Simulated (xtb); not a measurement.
# C2H5Cl2Ge (SMILES [CH3][GeH][CH](Cl)Cl): GFN1-xTB

Aim: a structure relaxation of C2H5Cl2Ge. 

Program for the calculation: xtb 6.7.1.

4 further runs of the same task are left out: 4 set aside as unsound or not needed.

### 1 The structure to begin with

C2H5Cl2Ge: 10 atoms, total charge 0, spin state doublet. SMILES: `[CH3][GeH][CH](Cl)Cl`. The shape comes from GFN2-xTB, which is rough for such elements, and wasn't checked as a minimum. This is one conformer, not always the lowest. The run starts from this shape.

Bond lengths: C1–Ge2 2.015 Å, Ge2–C3 2.082 Å, C3–Cl4 1.755 Å, C3–Cl5 1.754 Å, C1–H6 1.087 Å, C1–H7 1.087 Å, C1–H8 1.087 Å, Ge2–H9 1.582 Å, C3–H10 1.087 Å. Some angles: C1–Ge2–C3 103.0°, Ge2–C3–Cl4 102.5°, Ge2–C3–Cl5 109.1°, Cl4–C3–Cl5 111.2°, C1–Ge2–H9 103.8°, C3–Ge2–H9 98.8°, Ge2–C1–H6 108.4°, Ge2–C1–H7 110.8°, Ge2–C1–H8 110.0°, Ge2–C3–H10 117.7°.

### 2 A geometry optimisation at GFN1-xTB

File .CHRG:

```
0
```

File .UHF:

```
1
```

File coord:

```
$coord
     -2.019266850469     -1.208631034788      1.891256802787  c
      1.653831612489     -0.266961609626      1.535685935177  ge
      1.704192813710      1.851874910350     -1.779271632641  c
      0.897544320152     -0.397730657450     -4.077972285159  cl
     -0.592712598989      4.233988074008     -1.576504019469  cl
     -2.666101205667     -1.982530574606      0.102385361432  h
     -3.150362422364      0.436356659437      2.371946437108  h
     -2.242613581138     -2.623714648692      3.362597563420  h
      2.934234445490     -2.763497690130      0.501249854557  h
      3.481253466786      2.720827674236     -2.331355119951  h
$end
```

Launch:

```sh
$ xtb coord --gfn 1 -o vtight > coord.out
```

Standard output:

```text
* xtb version 6.7.1
[...]
          :  # basis functions                  48          :
[...]
          :  # electrons                        31          :
[...]
          :  Hamiltonian                  GFN1-xTB          :
[...]
          :  net charge                          0          :
          :  unpaired electrons                  1          :
[...]
   *** convergence criteria satisfied after 10 iterations ***
[...]
   *** GEOMETRY OPTIMIZATION CONVERGED AFTER 12 ITERATIONS ***
[...]
   *** convergence criteria satisfied after 3 iterations ***
[...]
         ::                     SUMMARY                     ::
         :::::::::::::::::::::::::::::::::::::::::::::::::::::
         :: total energy             -17.030219360303 Eh    ::
         :: gradient norm              0.000058422458 Eh/a0 ::
         :: HOMO-LUMO gap              3.740843673010 eV    ::
         ::.................................................::
         :: SCC energy               -17.123569364004 Eh    ::
         :: -> electrostatic           0.011205932713 Eh    ::
         :: repulsion energy           0.097771715676 Eh    ::
         :: dispersion energy         -0.004421711975 Eh    ::
         :: halogen bond corr.         0.000000000000 Eh    ::
         :: add. restraining           0.000000000000 Eh    ::
         :: total charge               0.000000000000 e     ::
         :::::::::::::::::::::::::::::::::::::::::::::::::::::
[...]
        16        1.0000           -0.3615035              -9.8370 (HOMO)
        17                         -0.2240300              -6.0962 (LUMO)
[...]
     #   Z sym  total        # sym  WBO       # sym  WBO       # sym  WBO
 ---------------------------------------------------------------------------
     1   6 c    3.975 --     2 ge   1.026     8 h    0.959     7 h    0.955
                             6 h    0.947
     2  32 ge   3.281 --     1 c    1.026     9 h    0.927     3 c    0.839
                             4 cl   0.208     5 cl   0.160
     3   6 c    3.825 --    10 h    0.993     5 cl   0.965     4 cl   0.954
                             2 ge   0.839
     4  17 cl   1.230 --     3 c    0.954     2 ge   0.208
     5  17 cl   1.189 --     3 c    0.965     2 ge   0.160
     6   1 h    1.003 --     1 c    0.947
     7   1 h    1.007 --     1 c    0.955
     8   1 h    1.002 --     1 c    0.959
     9   1 h    1.004 --     2 ge   0.927
    10   1 h    1.031 --     3 c    0.993
[...]
          | TOTAL ENERGY              -17.030219360303 Eh   |
          | GRADIENT NORM               0.000058422458 Eh/α |
          | HOMO-LUMO GAP               3.740843673010 eV   |
           -------------------------------------------------
[...]
```

Standard error:

```text
normal termination of xtb
```

It took 0.62 s on 1 thread of Intel Xeon at 2.50GHz (Skylake/Cascade Lake), shared host.

Steps, from the record of the run:

```csv
step,energy from the first frame kept (eV)
0,0.0000
1,-0.0610
2,-0.0584
3,-0.0764
4,-0.0764
5,-0.0768
6,-0.0768
7,-0.0768
8,-0.0768
9,-0.0768
10,-0.0768
11,-0.0768
```

After the run. Bond lengths: C1–Ge2 1.984 Å, Ge2–C3 2.016 Å, C3–Cl4 1.768 Å, C3–Cl5 1.761 Å, C1–H6 1.093 Å, C1–H7 1.091 Å, C1–H8 1.090 Å, Ge2–H9 1.517 Å, C3–H10 1.085 Å. Some angles: C1–Ge2–C3 105.5°, Ge2–C3–Cl4 106.2°, Ge2–C3–Cl5 110.3°, Cl4–C3–Cl5 111.3°, C1–Ge2–H9 106.1°, C3–Ge2–H9 102.5°, Ge2–C1–H6 109.8°, Ge2–C1–H7 111.2°, Ge2–C1–H8 111.5°, Ge2–C3–H10 114.5°.

### 3 Outcome

Level: GFN1-xTB.

```
                   quantity          value
    total energy at the end   -17.03022 Eh
              dipole moment         1.03 D
HOMO energy (partly filled)       -9.84 eV
                LUMO energy       -6.10 eV
          dispersion energy  -11.61 kJ/mol
```

In words: At the final geometry: Bond lengths: C1–Ge2 1.984 Å, Ge2–C3 2.016 Å, C3–Cl4 1.768 Å, C3–Cl5 1.761 Å, C1–H6 1.093 Å, C1–H7 1.091 Å, C1–H8 1.090 Å, Ge2–H9 1.517 Å, C3–H10 1.085 Å. Some angles: C1–Ge2–C3 105.5°, Ge2–C3–Cl4 106.2°, Ge2–C3–Cl5 110.3°, Cl4–C3–Cl5 111.3°, C1–Ge2–H9 106.1°, C3–Ge2–H9 102.5°, Ge2–C1–H6 109.8°, Ge2–C1–H7 111.2°, Ge2–C1–H8 111.5°, Ge2–C3–H10 114.5°. The optimisation took 12 steps and changed the energy by -0.077 eV.
